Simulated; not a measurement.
# ClF2GeHSe: vertical energies of changing the electron count

What does it cost to change the electron count of ClF2GeHSe? Wanted for ClF2GeHSe: vertical energies of changing the electron count. SMILES: [F][Ge]([F])([Cl])[SeH].

Program: an electronic-structure code through its Python package. Level of theory: PBE0/def2-SVPD. These are calculated values, not measurements.

**1. The structure**

Bond lengths: F1–Ge2 1.823 Å, Ge2–F3 1.764 Å, Ge2–Cl4 2.131 Å, Ge2–Se5 2.355 Å, Se5–H6 1.540 Å. Angles: F1–Ge2–F3 110.3°, F1–Ge2–Cl4 107.9°, F1–Ge2–Se5 109.8°, F3–Ge2–Cl4 110.5°, F3–Ge2–Se5 109.7°, Cl4–Ge2–Se5 108.6°, Ge2–Se5–H6 91.1°.

The script holds or builds the structure itself.

**2. The script**

File run_ip.py:

```python
# -*- coding: utf-8 -*-
import logging
import sys

import dft

logging.basicConfig(stream=sys.stdout, format="%(levelname)s %(message)s")
log = logging.getLogger("clf2gehse")
log.setLevel(logging.INFO)


def single_point(molecule, charge=0, unpaired=0):
    calc = molecule.calculation().basis(gaussian="def2-SVPD").functional("PBE0")
    if charge:
        calc = calc.charge(charge)
    if unpaired:
        calc = calc.spin("collinear", total=unpaired)
    return calc.run(threads=1, pin="off").report["free_energy_ev"]


def main():
    molecule = (
        dft.Crystal.molecule()
        .atom("F", (1.7389, -1.3721, 0.5309))
        .atom("Ge", (0.1776, -0.5032, 0.1683))
        .atom("F", (-0.9541, -0.6945, 1.5079))
        .atom("Cl", (-0.6343, -1.3339, -1.6188))
        .atom("Se", (0.6044, 1.7845, -0.1922))
        .atom("H", (-0.8905, 2.0551, -0.4423))
    )

    parent = single_point(molecule, 0, 0)
    cation = single_point(molecule, 1, 1)
    log.info(f"E(N)   = {parent:.5f} eV")
    log.info(f"E(N-1) = {cation:.5f} eV  (1 unpaired)")
    log.info(f"vertical ionisation energy {cation - parent:.3f} eV")
    anion = single_point(molecule, -1, 1)
    log.info(f"E(N+1) = {anion:.5f} eV  (1 unpaired)")
    log.info(f"vertical electron affinity {parent - anion:.3f} eV" + ("" if anion < parent else " (unbound in this basis)"))
    log.info(f"fundamental gap IP - EA = {cation + anion - 2 * parent:.3f} eV")


if __name__ == "__main__":
    main()
```

**3. The calls as engine input**

The engine receives this input (first run):

```yaml
crystal:
  periodic: [false, false, false]
  atoms:
    - { symbol: F, position_ang: [1.7389, -1.3721, 0.5309] }
    - { symbol: Ge, position_ang: [0.1776, -0.5032, 0.1683] }
    - { symbol: F, position_ang: [-0.9541, -0.6945, 1.5079] }
    - { symbol: Cl, position_ang: [-0.6343, -1.3339, -1.6188] }
    - { symbol: Se, position_ang: [0.6044, 1.7845, -0.1922] }
    - { symbol: H, position_ang: [-0.8905, 2.0551, -0.4423] }
basis:
  gaussian:
    orbitals: def2-SVPD
hamiltonian:
  xc: pbe0
```

**4. Launch**

On the command line:

```console
> python run_ip.py
```

Log:

```text
INFO E(N)   = -139797.60374 eV
INFO E(N-1) = -139787.29151 eV  (1 unpaired)
INFO vertical ionisation energy 10.312 eV
INFO E(N+1) = -139798.48903 eV  (1 unpaired)
INFO vertical electron affinity 0.885 eV
INFO fundamental gap IP - EA = 9.427 eV
```

Run time: 56 s. Hardware: 1 thread of Arm Neoverse V2, shared host; peak memory 0.76 GiB.

**5. What changed from run to run**

The engine's inputs for the other runs:

Run 2, against run 1:

```diff
@@ -14,0 +15,4 @@
+magnetization:
+  spin_polarized: true
+  initial_magnetization: 1.0
+total_charge: 1.0
```

Run 3, against run 1:

```diff
@@ -14,0 +15,4 @@
+magnetization:
+  spin_polarized: true
+  initial_magnetization: 1.0
+total_charge: -1.0
```

**6. The runs side by side**

From the records of these 3 runs:

| run | system | unpaired or total moment | energy (eV) | <S²> | SCF cycles | CPU time (s) |
| --- | --- | --- | --- | --- | --- | --- |
| 1 | ClF2GeHSe | not set | -139797.6037 | 0.00 | 17 | 9.9 |
| 2 | ClF2GeHSe, charge +1 | 1 | -139787.2915 | 0.75 | 22 | 20 |
| 3 | ClF2GeHSe, charge -1 | 1 | -139798.4890 | 0.75 | 27 | 26 |

Totals carry meaning only in balanced differences at one level of theory.

**7. Summary of results**

```
                  quantity      value
vertical ionisation energy  10.312 eV
vertical electron affinity   0.885 eV
             runs compared          3
```

**Reading.** The ionisation energy is a difference of two total energies at the neutral geometry. The anion lies below the neutral molecule at this geometry. At this unrelaxed geometry removing an electron costs 10.31 eV and adding one releases 0.89 eV. The geometry is a force-field or estimated start, not a minimum of this method, and the basis set is short of its limit. All parts are taken at fixed geometry, without zero-point energy. At an unrelaxed start these energies can be a whole eV from those at the minimum, and a small affinity can change sign.
